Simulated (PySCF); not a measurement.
# C3H7FSi: core binding energies at several levels of theory, part 3 of 4

PySCF 2.14.0. Atoms count from 0.

## 8. Core holes by ΔSCF: SCAN, X2C

What the job is given:

```
{"job": {"kind": "xps", "basis": "pcX-1"}, "charge": 0, "multiplicity": 1}
C      2.154003     0.409069    -0.256777
C      1.380214     0.011532     0.757601
C      0.155886    -0.838056     0.630582
Si    -1.316697     0.298742     0.387333
F     -2.696383    -0.569042     0.413500
H      1.965630     0.083026    -1.285185
H      3.011109     1.066351    -0.092550
H      1.613415     0.374566     1.766285
H     -0.008539    -1.457729     1.526777
H      0.216367    -1.515431    -0.236954
H     -1.226242     0.970539    -0.938705
H     -1.388979     1.305087     1.484253
```

Method: delta-SCF UKS SCAN, pcX-1 on the ionised atom, pcseg-1 elsewhere, spin-free X2C.

Standard output:

```text
ground state, core basis on atom 0 (C), 119 functions
  cycle   1  E = -508.35335541  |g| = 6.21e-01
  cycle   2  E = -508.24188966  |g| = 1.01e+00
  cycle   3  E = -508.43186328  |g| = 1.34e-01
  cycle   4  E = -508.43540551  |g| = 3.35e-02
  cycle   5  E = -508.43566927  |g| = 9.19e-03
  cycle   6  E = -508.43567769  |g| = 7.06e-03
  cycle   7  E = -508.43569217  |g| = 8.41e-04
  cycle   8  E = -508.43568988  |g| = 1.53e-04
  E(ground) = -508.46755741 Eh
hole in C 1s of atom 0
  cycle   1  E = -497.19221174  |g| = 1.50e+00
  cycle   2  E = -496.33757879  |g| = 1.86e+00
  cycle   3  E = -497.66925531  |g| = 4.45e-01
  cycle   4  E = -497.73418699  |g| = 2.60e-01
  cycle   5  E = -497.76529980  |g| = 7.78e-02
  cycle   6  E = -497.76712878  |g| = 3.34e-02
  cycle   7  E = -497.76764934  |g| = 5.53e-03
  cycle   8  E = -497.76767824  |g| = 3.20e-03
  cycle   9  E = -497.76768966  |g| = 2.36e-03
  cycle  10  E = -497.76769520  |g| = 8.53e-04
  cycle  11  E = -497.76769457  |g| = 2.90e-04
  E(ion) = -497.79927245 Eh   <S^2> = 0.7825   hole on atom = 1.000   binding energy = 290.299 eV
ground state, core basis on atom 1 (C), 119 functions
  cycle   1  E = -508.43558109  |g| = 5.95e-02
  cycle   2  E = -508.43219142  |g| = 1.25e-01
  cycle   3  E = -508.43644174  |g| = 7.15e-03
  cycle   4  E = -508.43645250  |g| = 4.43e-03
  cycle   5  E = -508.43645808  |g| = 1.07e-03
  cycle   6  E = -508.43645775  |g| = 3.79e-04
  E(ground) = -508.46821433 Eh
hole in C 1s of atom 1
  cycle   1  E = -497.17259406  |g| = 1.51e+00
  cycle   2  E = -496.08054113  |g| = 2.00e+00
  cycle   3  E = -497.65044534  |g| = 4.63e-01
  cycle   4  E = -497.70109668  |g| = 3.54e-01
  cycle   5  E = -497.73942623  |g| = 9.70e-02
  cycle   6  E = -497.74325030  |g| = 1.82e-02
  cycle   7  E = -497.74349193  |g| = 1.28e-02
  cycle   8  E = -497.74367492  |g| = 7.64e-03
  cycle   9  E = -497.74385601  |g| = 4.11e-03
  cycle  10  E = -497.74393809  |g| = 3.09e-03
  cycle  11  E = -497.74395951  |g| = 1.36e-03
  cycle  12  E = -497.74396651  |g| = 7.86e-04
  cycle  13  E = -497.74396797  |g| = 2.51e-04
  E(ion) = -497.77518840 Eh   <S^2> = 0.8303   hole on atom = 1.000   binding energy = 290.972 eV
ground state, core basis on atom 2 (C), 119 functions
  cycle   1  E = -508.43419258  |g| = 4.53e-02
  cycle   2  E = -508.43339632  |g| = 6.97e-02
  cycle   3  E = -508.43461103  |g| = 1.33e-02
  cycle   4  E = -508.43465109  |g| = 5.53e-03
  cycle   5  E = -508.43465958  |g| = 8.82e-04
  cycle   6  E = -508.43465933  |g| = 3.54e-04
  E(ground) = -508.46671820 Eh
hole in C 1s of atom 2
  cycle   1  E = -497.18391195  |g| = 1.51e+00
  cycle   2  E = -496.42322235  |g| = 1.85e+00
  cycle   3  E = -497.64979366  |g| = 4.62e-01
  cycle   4  E = -497.68319328  |g| = 3.57e-01
  cycle   5  E = -497.75127614  |g| = 5.48e-02
  cycle   6  E = -497.75259141  |g| = 2.09e-02
  cycle   7  E = -497.75279567  |g| = 6.91e-03
  cycle   8  E = -497.75280683  |g| = 4.60e-03
  cycle   9  E = -497.75281822  |g| = 1.13e-03
  cycle  10  E = -497.75282097  |g| = 6.77e-04
  cycle  11  E = -497.75282445  |g| = 5.13e-04
  cycle  12  E = -497.75282424  |g| = 4.05e-04
  E(ion) = -497.78408183 Eh   <S^2> = 0.7675   hole on atom = 1.000   binding energy = 290.689 eV
ground state, core basis on atom 3 (Si), 131 functions
  cycle   1  E = -508.53374521  |g| = 1.86e-01
  cycle   2  E = -508.53347909  |g| = 6.01e-02
  cycle   3  E = -508.53313257  |g| = 6.46e-02
  cycle   4  E = -508.53411477  |g| = 1.72e-02
  cycle   5  E = -508.53418302  |g| = 5.59e-03
  cycle   6  E = -508.53419114  |g| = 7.38e-04
  cycle   7  E = -508.53419108  |g| = 1.17e-04
  E(ground) = -508.52381106 Eh
hole in Si 1s of atom 3
  cycle   1  E = -439.57084882  |g| = 4.35e+00
  cycle   2  E = -438.85002551  |g| = 2.34e+00
  cycle   3  E = -436.73594588  |g| = 2.06e+00
  cycle   4  E = -440.31290433  |g| = 8.83e-01
  cycle   5  E = -440.59122974  |g| = 2.43e-01
  cycle   6  E = -440.61121309  |g| = 1.23e-01
  cycle   7  E = -440.61700111  |g| = 5.09e-02
  cycle   8  E = -440.61822025  |g| = 2.11e-02
  cycle   9  E = -440.61845603  |g| = 3.61e-03
  cycle  10  E = -440.61846230  |g| = 9.42e-04
  cycle  11  E = -440.61846294  |g| = 5.95e-04
  cycle  12  E = -440.61846274  |g| = 3.89e-04
  E(ion) = -440.61750662 Eh   <S^2> = 0.7523   hole on atom = 1.000   binding energy = 1847.825 eV
hole in Si 2p of atom 3
  cycle   1  E = -504.22833175  |g| = 1.23e+00
  cycle   2  E = -503.69071682  |g| = 1.31e+00
  cycle   3  E = -504.39228955  |g| = 4.78e-01
  cycle   4  E = -504.53379235  |g| = 1.19e-01
  cycle   5  E = -504.53462325  |g| = 1.12e-01
  cycle   6  E = -504.54074620  |g| = 3.08e-02
  cycle   7  E = -504.54125617  |g| = 6.87e-03
  cycle   8  E = -504.54126874  |g| = 5.11e-03
  cycle   9  E = -504.54127794  |g| = 6.79e-04
  cycle  10  E = -504.54127865  |g| = 3.19e-04
  E(ion) = -504.54244617 Eh   <S^2> = 0.7512   hole on atom = 1.002   binding energy = 108.338 eV
  2p3/2 = 108.057 eV   2p1/2 = 108.683 eV
ground state, core basis on atom 4 (F), 119 functions
  cycle   1  E = -508.43283818  |g| = 4.85e-02
  cycle   2  E = -508.43289801  |g| = 3.24e-02
  cycle   3  E = -508.43311094  |g| = 1.56e-02
  cycle   4  E = -508.43315373  |g| = 6.65e-03
  cycle   5  E = -508.43316670  |g| = 1.51e-03
  cycle   6  E = -508.43316805  |g| = 4.11e-04
  E(ground) = -508.46736021 Eh
hole in F 1s of atom 4
  cycle   1  E = -482.10948826  |g| = 2.57e+00
  cycle   2  E = -481.56890180  |g| = 2.24e+00
  cycle   3  E = -482.73979583  |g| = 6.36e-01
  cycle   4  E = -482.88931609  |g| = 3.78e-01
  cycle   5  E = -482.97757775  |g| = 1.21e-01
  cycle   6  E = -482.98240848  |g| = 8.65e-02
  cycle   7  E = -482.98643767  |g| = 5.58e-03
  cycle   8  E = -482.98645122  |g| = 2.80e-03
  cycle   9  E = -482.98645635  |g| = 1.04e-03
  cycle  10  E = -482.98645788  |g| = 4.56e-04
  E(ion) = -483.02567494 Eh   <S^2> = 0.7562   hole on atom = 1.000   binding energy = 692.304 eV
```

It took 30 s on 1 thread of Arm Neoverse V1, shared host; peak memory 0.56 GiB.

The holes in one table. −ε is the ground-state orbital energy:

```
       hole  stands for                   environment  ΔSCF (eV; 2p as the shell's mean)  −ε (eV)   ⟨S²⟩
  C1s on C0          C0          terminal =CH2 carbon                             290.30    273.6  0.782
  C1s on C1          C1                     alkene CH                             290.97    274.1  0.830
  C1s on C2          C2  allylic sp3 CH2 bonded to Si                             290.69    273.8  0.767
Si1s on Si3         Si3   silicon bonded to C, F, 2 H                            1847.82   1794.4  0.752
Si2p on Si3         Si3   silicon bonded to C, F, 2 H                             108.27     97.2  0.751
  F1s on F4          F4         fluorine bonded to Si                             692.30    665.8  0.756
```

With the spin-orbit splitting: Si3 2p3/2 108.06, 2p1/2 108.68 eV. The table gives each 2p level as the mean over the whole 2p shell (two parts 2p3/2, one part 2p1/2), which differs a little from the single hole in the log.

## 9. X-ray photoelectron lines: SCAN, X2C

Settings changed since step 8:

```diff
@@ -1,2 +1,2 @@
-{"job": {"kind": "xps", "basis": "pcX-1"}, "charge": 0, "multiplicity": 1}
+{"job": {"kind": "xps", "basis": "def2-TZVP"}, "charge": 0, "multiplicity": 1}
 C      2.154003     0.409069    -0.256777
```

Level: delta-SCF UKS SCAN, def2-TZVP on the ionised atom, pcseg-1 elsewhere, spin-free X2C.

Standard output:

```text
ground state, core basis on atom 0 (C), 126 functions
  cycle   1  E = -508.36940924  |g| = 6.28e-01
  cycle   2  E = -508.25325134  |g| = 1.03e+00
  cycle   3  E = -508.45102819  |g| = 1.31e-01
  cycle   4  E = -508.45438853  |g| = 3.41e-02
  cycle   5  E = -508.45466200  |g| = 8.57e-03
  cycle   6  E = -508.45467207  |g| = 6.61e-03
  cycle   7  E = -508.45468308  |g| = 1.14e-03
  cycle   8  E = -508.45468593  |g| = 2.35e-04
  E(ground) = -508.48701163 Eh
hole in C 1s of atom 0
  cycle   1  E = -497.20997468  |g| = 1.47e+00
  cycle   2  E = -496.37359905  |g| = 1.72e+00
  cycle   3  E = -497.64188226  |g| = 5.00e-01
  cycle   4  E = -497.74582915  |g| = 2.35e-01
  cycle   5  E = -497.76969568  |g| = 8.21e-02
  cycle   6  E = -497.77183999  |g| = 3.35e-02
  cycle   7  E = -497.77235138  |g| = 5.46e-03
  cycle   8  E = -497.77238803  |g| = 2.89e-03
  cycle   9  E = -497.77240126  |g| = 2.07e-03
  cycle  10  E = -497.77240682  |g| = 1.17e-03
  cycle  11  E = -497.77240782  |g| = 3.99e-04
  E(ion) = -497.80403456 Eh   <S^2> = 0.7818   hole on atom = 1.000   binding energy = 290.699 eV
ground state, core basis on atom 1 (C), 126 functions
  cycle   1  E = -508.45545670  |g| = 3.20e-02
  cycle   2  E = -508.45453383  |g| = 6.59e-02
  cycle   3  E = -508.45572849  |g| = 6.11e-03
  cycle   4  E = -508.45573758  |g| = 2.51e-03
  cycle   5  E = -508.45574033  |g| = 7.90e-04
  cycle   6  E = -508.45574115  |g| = 3.26e-04
  E(ground) = -508.48797502 Eh
hole in C 1s of atom 1
  cycle   1  E = -497.19050188  |g| = 1.47e+00
  cycle   2  E = -495.96039659  |g| = 1.94e+00
  cycle   3  E = -497.61711075  |g| = 5.31e-01
  cycle   4  E = -497.69607695  |g| = 3.80e-01
  cycle   5  E = -497.74316858  |g| = 1.08e-01
  cycle   6  E = -497.74809826  |g| = 2.45e-02
  cycle   7  E = -497.74847760  |g| = 1.47e-02
  cycle   8  E = -497.74869419  |g| = 7.83e-03
  cycle   9  E = -497.74889455  |g| = 4.92e-03
  cycle  10  E = -497.74900090  |g| = 4.49e-03
  cycle  11  E = -497.74904166  |g| = 2.42e-03
  cycle  12  E = -497.74905906  |g| = 1.07e-03
  cycle  13  E = -497.74906372  |g| = 3.13e-04
  E(ion) = -497.78033636 Eh   <S^2> = 0.8335   hole on atom = 1.000   binding energy = 291.370 eV
ground state, core basis on atom 2 (C), 126 functions
  cycle   1  E = -508.45484299  |g| = 2.45e-02
  cycle   2  E = -508.45453019  |g| = 4.15e-02
  cycle   3  E = -508.45497679  |g| = 7.52e-03
  cycle   4  E = -508.45499160  |g| = 2.89e-03
  cycle   5  E = -508.45499362  |g| = 4.36e-04
  E(ground) = -508.48737504 Eh
hole in C 1s of atom 2
  cycle   1  E = -497.20305273  |g| = 1.47e+00
  cycle   2  E = -496.46167095  |g| = 1.72e+00
  cycle   3  E = -497.62684705  |g| = 5.11e-01
  cycle   4  E = -497.68955790  |g| = 3.55e-01
  cycle   5  E = -497.75705773  |g| = 5.20e-02
  cycle   6  E = -497.75824870  |g| = 2.22e-02
  cycle   7  E = -497.75848307  |g| = 7.17e-03
  cycle   8  E = -497.75849694  |g| = 4.66e-03
  cycle   9  E = -497.75850834  |g| = 1.24e-03
  cycle  10  E = -497.75851197  |g| = 7.43e-04
  cycle  11  E = -497.75851450  |g| = 5.63e-04
  cycle  12  E = -497.75851610  |g| = 4.65e-04
  E(ion) = -497.78980314 Eh   <S^2> = 0.7665   hole on atom = 1.000   binding energy = 291.096 eV
ground state, core basis on atom 3 (Si), 128 functions
  cycle   1  E = -508.48796806  |g| = 5.38e-02
  cycle   2  E = -508.48769674  |g| = 6.20e-02
  cycle   3  E = -508.48828980  |g| = 1.83e-02
  cycle   4  E = -508.48834154  |g| = 3.14e-03
  cycle   5  E = -508.48834353  |g| = 1.52e-03
  cycle   6  E = -508.48834280  |g| = 5.76e-04
  cycle   7  E = -508.48834419  |g| = 1.13e-04
  E(ground) = -508.47877204 Eh
hole in Si 1s of atom 3
  cycle   1  E = -439.50736550  |g| = 2.95e+00
  cycle   2  E = -438.58524349  |g| = 2.02e+00
  cycle   3  E = -437.71740517  |g| = 1.88e+00
  cycle   4  E = -440.28862624  |g| = 5.77e-01
  cycle   5  E = -440.37377662  |g| = 4.27e-01
  cycle   6  E = -440.43229233  |g| = 6.93e-02
  cycle   7  E = -440.43471784  |g| = 2.85e-02
  cycle   8  E = -440.43493946  |g| = 1.84e-02
  cycle   9  E = -440.43512436  |g| = 3.80e-03
  cycle  10  E = -440.43513244  |g| = 1.32e-03
  cycle  11  E = -440.43513361  |g| = 5.21e-04
  cycle  12  E = -440.43513423  |g| = 3.69e-04
  E(ion) = -440.43463092 Eh   <S^2> = 0.7520   hole on atom = 1.000   binding energy = 1851.575 eV
hole in Si 2p of atom 3
  cycle   1  E = -504.18383394  |g| = 1.18e+00
  cycle   2  E = -503.44234077  |g| = 1.35e+00
  cycle   3  E = -504.29940364  |g| = 5.43e-01
  cycle   4  E = -504.48608350  |g| = 1.14e-01
  cycle   5  E = -504.48651661  |g| = 1.15e-01
  cycle   6  E = -504.49273404  |g| = 3.64e-02
  cycle   7  E = -504.49343998  |g| = 6.67e-03
  cycle   8  E = -504.49345447  |g| = 4.70e-03
  cycle   9  E = -504.49346310  |g| = 9.95e-04
  cycle  10  E = -504.49346433  |g| = 4.57e-04
  E(ion) = -504.49626799 Eh   <S^2> = 0.7511   hole on atom = 1.003   binding energy = 108.369 eV
  2p3/2 = 108.096 eV   2p1/2 = 108.712 eV
ground state, core basis on atom 4 (F), 126 functions
  cycle   1  E = -508.49453340  |g| = 8.10e-02
  cycle   2  E = -508.49277989  |g| = 1.35e-01
  cycle   3  E = -508.49533027  |g| = 1.29e-02
  cycle   4  E = -508.49535721  |g| = 2.72e-03
  cycle   5  E = -508.49535741  |g| = 3.56e-04
  E(ground) = -508.52892673 Eh
hole in F 1s of atom 4
  cycle   1  E = -482.15966512  |g| = 2.46e+00
  cycle   2  E = -481.66395265  |g| = 2.00e+00
  cycle   3  E = -482.75365029  |g| = 6.72e-01
  cycle   4  E = -482.95184075  |g| = 3.40e-01
  cycle   5  E = -483.01649326  |g| = 1.35e-01
  cycle   6  E = -483.02366112  |g| = 8.17e-02
  cycle   7  E = -483.02720444  |g| = 6.00e-03
  cycle   8  E = -483.02722325  |g| = 3.00e-03
  cycle   9  E = -483.02722608  |g| = 1.10e-03
  cycle  10  E = -483.02722614  |g| = 4.64e-04
  E(ion) = -483.06641107 Eh   <S^2> = 0.7561   hole on atom = 1.000   binding energy = 692.870 eV
```

Wall time 34 s (1 thread of Arm Neoverse V1, shared host); peak memory 0.56 GiB.

The holes in one table. −ε is the ground-state orbital energy:

```
       hole  stands for                   environment  ΔSCF (eV; 2p as the shell's mean)  −ε (eV)   ⟨S²⟩
  C1s on C0          C0          terminal =CH2 carbon                             290.70    273.6  0.782
  C1s on C1          C1                     alkene CH                             291.37    274.2  0.833
  C1s on C2          C2  allylic sp3 CH2 bonded to Si                             291.10    273.8  0.767
Si1s on Si3         Si3   silicon bonded to C, F, 2 H                            1851.58   1795.3  0.752
Si2p on Si3         Si3   silicon bonded to C, F, 2 H                             108.30     97.1  0.751
  F1s on F4          F4         fluorine bonded to Si                             692.87    666.3  0.756
```

With the spin-orbit splitting: Si3 2p3/2 108.10, 2p1/2 108.71 eV. The table gives each 2p level as the mean over the whole 2p shell (two parts 2p3/2, one part 2p1/2), which differs a little from the single hole in the log.

(Part 3 of 4 ends here.)
